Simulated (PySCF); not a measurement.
# GdH2O2+: ligand-field states

Wanted: ligand-field states for GdH2O2+.

Programs: PySCF 2.14.0, with routines of our own; each step states its level. All values are computed. Atoms count from 0.

## 1. The system as given

5 atoms, charge 1, states of the metal's open shell are computed; geometry from: model geometry, bond lengths from ionic radii.

## 2. Ligand-field states: state-averaged CASSCF

The job: settings as JSON, then the geometry in Å.

```
{"job": {"kind": "lf", "basis": {"metal": "x2c-TZVPall", "ligand": "x2c-SVPall"}, "nevpt": false, "roots": {"8": 1, "6": 48, "4": 120, "2": 113}}, "charge": 1, "metal": "Gd", "open_shell": "f7"}
Gd     0.000000     0.000000     0.000000
O      0.000000     0.000000     2.068000
H      0.800000     0.000000     2.608000
O      0.000000     0.000000    -2.068000
H     -0.800000     0.000000    -2.608000
```

Method: state-averaged CASSCF of the metal f shell, state-interaction spin-orbit coupling.

Command:

```sh
OMP_NUM_THREADS=1 python lf_run.py task.json out
```

The driver reads the jobs from task.json and runs them one after another.

Output:

```text
basis functions 142, electrons 81, active (7e, 7o)
stage 1: DIIS on the effective Fock matrix, level shift 0.30
cycle   1  E = -11413.1609213703  dE = -1.141e+04  max|g| = 2.154e+00
cycle   2  E = -11415.4768062307  dE = -2.316e+00  max|g| = 2.381e+00
cycle   3  E = -11414.5085960199  dE =  9.682e-01  max|g| = 2.595e+00
cycle   4  E = -11416.7502536607  dE = -2.242e+00  max|g| = 1.173e+00
cycle   5  E = -11417.6718593745  dE = -9.216e-01  max|g| = 1.829e-01
cycle   6  E = -11417.1677747916  dE =  5.041e-01  max|g| = 1.000e+00
cycle   7  E = -11416.3788528167  dE =  7.889e-01  max|g| = 1.289e+00
cycle   8  E = -11415.9488018113  dE =  4.301e-01  max|g| = 1.479e+00
cycle   9  E = -11416.6160121454  dE = -6.672e-01  max|g| = 1.343e+00
cycle  10  E = -11417.2445331469  dE = -6.285e-01  max|g| = 8.164e-01
cycle  11  E = -11417.7337032486  dE = -4.892e-01  max|g| = 1.862e-01
cycle  12  E = -11417.7250561745  dE =  8.647e-03  max|g| = 2.352e-01
cycle  13  E = -11417.7505343423  dE = -2.548e-02  max|g| = 1.419e-01
cycle  14  E = -11417.7418733405  dE =  8.661e-03  max|g| = 2.118e-01
cycle  15  E = -11417.6555540346  dE =  8.632e-02  max|g| = 3.876e-01
stage 2: quasi-Newton rotations from the point of smallest gradient
cycle  17  E = -11417.7786155252  dE = -2.808e-02  max|g| = 6.126e-02
cycle  18  E = -11417.7810394617  dE = -2.424e-03  max|g| = 3.659e-02
cycle  19  E = -11417.7817163127  dE = -6.769e-04  max|g| = 4.242e-03
cycle  20  E = -11417.7817407570  dE = -2.444e-05  max|g| = 1.626e-03
cycle  21  E = -11417.7817435424  dE = -2.785e-06  max|g| = 7.077e-04
cycle  22  E = -11417.7817439498  dE = -4.074e-07  max|g| = 7.547e-05
cycle  23  E = -11417.7817439694  dE = -1.966e-08  max|g| = 4.389e-05
cycle  24  E = -11417.7817439727  dE = -3.311e-09  max|g| = 1.025e-05
cycle  25  E = -11417.7817439729  dE = -1.419e-10  max|g| = 3.385e-06
converged average energy = -11417.7817439729

 mult deg   label        CASSCF/cm-1   NEVPT2/cm-1
   8   1   8Au                 0.0
   6   1   6Au             39524.0
   6   1   6Bu             39683.8
   6   1   6Bu             39809.4
   6   2   6I              42451.2
   6   1   6Bu             42474.5
   6   1   6Au             42474.5
   6   1   6Bu             42513.7
   6   2   6I              42517.8
   6   1   6Au             42520.8
   6   2   6I              42616.0
   6   1   6Au             42937.0
   6   1   6Bu             42974.6
   6   1   6Au             43031.5
   6   1   6Au             47516.3
   6   1   6Bu             47866.7
   6   1   6Au             47873.1
   6   1   6Bu             47923.4
   6   1   6Au             48002.3
   6   1   6Bu             61235.5
   6   1   6Au             61235.7
   6   1   6Bu             62966.4
   6   1   6Au             62986.7
   6   1   6Au             63320.9
   6   1   6Bu             63470.8
   6   1   6Bu             64042.0
   6   1   6Au             64043.2
   6   1   6Au             64099.4
   4   1   4Bu             65004.0
   4   1   4Au             65106.2
   4   1   4Bu             65142.8
   4   1   4Au             65147.9
   4   2   4N              65200.6
   4   2   4N              65236.9
   4   2   4N              65255.8
   4   2   4N              65293.0
   4   2   4N              65293.0
   4   1   4Au             65360.5
   4   1   4Bu             65407.9
   4   1   4Au             65408.0
   6   1   6Bu             65431.1
   4   1   4Bu             65467.1
   4   1   4Au             65467.7
   4   2   4N              65496.0
   4   2   4N              65514.9
   4   1   4Au             65530.3
   4   1   4Bu             65578.3
   4   1   4Au             65585.4
   6   1   6Bu             66138.5
   6   1   6Au             66418.4
   6   1   6Bu             67049.7
   6   1   6Au             67051.0
   4   1   4Bu             67890.8
   4   1   4Au             67903.3
   4   1   4Bu             67936.0
   4   1   4Au             67937.9
   6   1   6Bu             67941.2
   6   1   6Au             67942.0
   4   1   4Au             68040.2
   4   1   4Bu             68058.6

spin-orbit levels / cm-1
      0.00  x2  8Au 0.98
      4.89  x2  8Au 0.98
      8.14  x2  8Au 0.98
     10.12  x2  8Au 0.98
  37813.54  x2  6Au 0.44 6Bu 0.39
  38183.95  x2  6Au 0.47 6Bu 0.38
  38585.54  x2  6Au 0.55 6Bu 0.30 6Au 0.03
  38908.07  x2  6Bu 0.85 6Au 0.08
  38941.96  x2  6Bu 0.76 6Au 0.05 6Bu 0.04
  38987.92  x2  6Bu 0.83 6Au 0.04
  39074.10  x2  6Bu 0.52 6Au 0.26 6Bu 0.11
  39539.57  x2  6Bu 0.49 6Au 0.40
  40009.13  x2  6Bu 0.47 6Au 0.43 6Au 0.03
  41798.67  x2  6I 0.37 6Bu 0.16 6I 0.15
  41852.24  x2  6I 0.23 6Au 0.17 6Bu 0.17
  42034.25  x2  6I 0.25 6I 0.25 6Bu 0.11
  42134.63  x2  6I 0.34 6I 0.16 6Bu 0.12
  42223.01  x2  6I 0.27 6Bu 0.16 6Au 0.14
  42303.94  x2  6I 0.40 6I 0.16 6Au 0.12
  42369.05  x2  6I 0.34 6I 0.30 6I 0.11
  42375.76  x2  6I 0.75 6Bu 0.08 6Au 0.08
  42400.24  x2  6Au 0.30 6Bu 0.30 6I 0.28
  42415.27  x2  6I 0.45 6I 0.14 6Bu 0.10
  42436.85  x2  6I 0.26 6Au 0.23 6Bu 0.23
  42459.82  x2  6Bu 0.34 6Au 0.33 6I 0.27
  42464.08  x2  6I 0.44 6I 0.16 6Au 0.14
  42518.21  x2  6I 0.36 6I 0.17 6Bu 0.10
  42540.23  x2  6I 0.60 6I 0.12 6Bu 0.05
  42597.11  x2  6I 0.29 6Au 0.15 6Au 0.13
  42621.88  x2  6I 0.65 6Bu 0.12 6Au 0.12
```

Run time: 28 s. Hardware: 1 thread of Arm Neoverse V1, shared host; peak memory 0.62 GiB.

Key values:

```tsv
quantity	value
spin-orbit constant ζ	1548 cm⁻¹
```

Powder susceptibility:

```tsv
T (K)	χT (cm³ K/mol)	μ(eff)
2	7.005	7.49
5	7.572	7.78
10	7.770	7.88
20	7.828	7.91
30	7.839	7.92
50	7.845	7.92
75	7.847	7.92
100	7.847	7.92
150	7.848	7.92
200	7.848	7.92
250	7.848	7.92
300	7.848	7.92
```

## 3. Ligand-field states: state-averaged CASSCF (basis x2c-TZVPPall on the metal, x2c-SVPall on the rest)

The job: settings as JSON, then the geometry in Å.

```
{"job": {"kind": "lf", "basis": {"metal": "x2c-TZVPPall", "ligand": "x2c-SVPall"}, "nevpt": false, "roots": {"8": 1, "6": 48, "4": 120, "2": 113}}, "charge": 1, "metal": "Gd", "open_shell": "f7"}
Gd     0.000000     0.000000     0.000000
O      0.000000     0.000000     2.068000
H      0.800000     0.000000     2.608000
O      0.000000     0.000000    -2.068000
H     -0.800000     0.000000    -2.608000
```

With the program's defaults for keys left out, this is: state-averaged CASSCF of the metal f shell, state-interaction spin-orbit coupling.

Output:

```text
basis functions 151, electrons 81, active (7e, 7o)
stage 1: DIIS on the effective Fock matrix, level shift 0.30
cycle   1  E = -11413.1625070452  dE = -1.141e+04  max|g| = 2.153e+00
cycle   2  E = -11415.4775533015  dE = -2.315e+00  max|g| = 2.378e+00
cycle   3  E = -11414.5351612763  dE =  9.424e-01  max|g| = 2.588e+00
cycle   4  E = -11416.7532515892  dE = -2.218e+00  max|g| = 1.179e+00
cycle   5  E = -11417.6674486172  dE = -9.142e-01  max|g| = 1.962e-01
cycle   6  E = -11417.1700510338  dE =  4.974e-01  max|g| = 9.863e-01
cycle   7  E = -11416.4938098437  dE =  6.762e-01  max|g| = 1.269e+00
cycle   8  E = -11416.2938895462  dE =  1.999e-01  max|g| = 1.369e+00
cycle   9  E = -11417.1371670334  dE = -8.433e-01  max|g| = 1.011e+00
cycle  10  E = -11417.6538206802  dE = -5.167e-01  max|g| = 3.798e-01
cycle  11  E = -11417.7117068280  dE = -5.789e-02  max|g| = 2.926e-01
cycle  12  E = -11417.6854231773  dE =  2.628e-02  max|g| = 3.234e-01
cycle  13  E = -11417.7376420316  dE = -5.222e-02  max|g| = 2.187e-01
cycle  14  E = -11417.7572482506  dE = -1.961e-02  max|g| = 1.280e-01
cycle  15  E = -11417.7557676014  dE =  1.481e-03  max|g| = 1.223e-01
stage 2: quasi-Newton rotations from the point of smallest gradient
cycle  17  E = -11417.7795097103  dE = -2.374e-02  max|g| = 3.666e-02
cycle  18  E = -11417.7813685111  dE = -1.859e-03  max|g| = 2.764e-02
cycle  19  E = -11417.7817330451  dE = -3.645e-04  max|g| = 5.635e-03
cycle  20  E = -11417.7817746225  dE = -4.158e-05  max|g| = 1.486e-03
cycle  21  E = -11417.7817777633  dE = -3.141e-06  max|g| = 4.210e-04
cycle  22  E = -11417.7817779604  dE = -1.972e-07  max|g| = 1.488e-04
cycle  23  E = -11417.7817779787  dE = -1.831e-08  max|g| = 6.850e-05
cycle  24  E = -11417.7817779827  dE = -3.953e-09  max|g| = 1.261e-05
cycle  25  E = -11417.7817779830  dE = -2.619e-10  max|g| = 2.935e-06
converged average energy = -11417.7817779830

 mult deg   label        CASSCF/cm-1   NEVPT2/cm-1
   8   1   8Au                 0.0
   6   1   6Au             39539.2
   6   1   6Bu             39695.7
   6   1   6Bu             39809.3
   6   2   6I              42457.2
   6   1   6Bu             42482.6
   6   1   6Au             42482.6
   6   2   6I              42514.9
   6   2   6I              42529.0
   6   2   6I              42623.1
   6   1   6Au             42936.9
   6   1   6Bu             42975.2
   6   1   6Au             43032.4
   6   1   6Au             47517.2
   6   1   6Bu             47878.5
   6   1   6Au             47888.0
   6   1   6Bu             47919.7
   6   1   6Au             47991.5
   6   1   6Bu             61317.5
   6   1   6Au             61317.7
   6   1   6Bu             63023.9
   6   1   6Au             63043.2
   6   1   6Au             63356.9
   6   1   6Bu             63500.4
   6   1   6Bu             64072.2
   6   1   6Au             64073.2
   6   1   6Au             64100.3
   4   1   4Bu             65013.9
   4   1   4Au             65114.6
   4   1   4Bu             65154.1
   4   1   4Au             65158.9
   4   2   4N              65212.3
   4   2   4N              65237.3
   4   2   4N              65264.6
   4   2   4N              65295.4
   4   2   4N              65307.3
   4   1   4Au             65363.3
   4   1   4Bu             65416.4
   4   1   4Au             65416.5
   6   1   6Bu             65430.6
   4   1   4Bu             65474.2
   4   1   4Au             65474.7
   4   2   4N              65502.3
   4   2   4N              65520.7
   4   1   4Au             65536.6
   4   1   4Bu             65583.7
   4   1   4Au             65591.0
   6   1   6Bu             66112.3
   6   1   6Au             66383.9
   6   1   6Bu             67000.9
   6   1   6Au             67002.0
   4   1   4Bu             67906.3
   6   1   6Bu             67913.4
   6   1   6Au             67914.1
   4   1   4Au             67918.6
   4   1   4Bu             67951.4
   4   1   4Au             67953.3
   4   1   4Au             68052.6
   4   1   4Bu             68070.1
   4   2   4H              68093.6

spin-orbit levels / cm-1
      0.00  x2  8Au 0.98
      4.83  x2  8Au 0.98
      8.04  x2  8Au 0.98
     10.01  x2  8Au 0.98
  37838.11  x2  6Au 0.44 6Bu 0.39
  38203.57  x2  6Au 0.47 6Bu 0.38
  38600.36  x2  6Au 0.55 6Bu 0.30 6Au 0.03
  38908.44  x2  6Bu 0.85 6Au 0.08
  38942.20  x2  6Bu 0.77 6Au 0.05 6Bu 0.04
  38985.33  x2  6Bu 0.82 6Au 0.04
  39083.45  x2  6Bu 0.52 6Au 0.26 6Bu 0.11
  39543.37  x2  6Bu 0.49 6Au 0.40
  40005.71  x2  6Bu 0.47 6Au 0.43 6Au 0.03
  41805.23  x2  6I 0.36 6I 0.36 6I 0.07
  41860.09  x2  6I 0.24 6I 0.21 6Au 0.17
  42040.91  x2  6I 0.32 6I 0.25 6Bu 0.12
  42144.07  x2  6I 0.35 6I 0.27 6I 0.12
  42229.74  x2  6I 0.31 6I 0.25 6I 0.13
  42307.29  x2  6I 0.39 6I 0.20 6Au 0.13
  42374.83  x2  6I 0.34 6I 0.31 6I 0.14
  42385.13  x2  6I 0.77 6Bu 0.07 6Au 0.07
  42407.43  x2  6Bu 0.29 6Au 0.29 6I 0.29
  42425.11  x2  6I 0.51 6I 0.13 6I 0.12
  42447.80  x2  6I 0.25 6Au 0.23 6Bu 0.23
  42459.00  x2  6I 0.82 6I 0.12
  42474.05  x2  6I 0.57 6I 0.17 6I 0.09
  42526.13  x2  6I 0.35 6I 0.21 6I 0.16
  42548.24  x2  6I 0.60 6I 0.13 6I 0.09
  42601.23  x2  6I 0.28 6Au 0.15 6Au 0.13
  42631.95  x2  6I 0.66 6Bu 0.11 6Au 0.11
```

It took 30 s on 1 thread of Arm Neoverse V1, shared host; peak memory 0.64 GiB.

Key values:

```tsv
quantity	value
spin-orbit constant ζ	1548 cm⁻¹
```

Powder susceptibility:

```tsv
T (K)	χT (cm³ K/mol)	μ(eff)
2	7.014	7.49
20	7.829	7.91
100	7.847	7.92
300	7.848	7.92
```

[end of part 1 of 2]
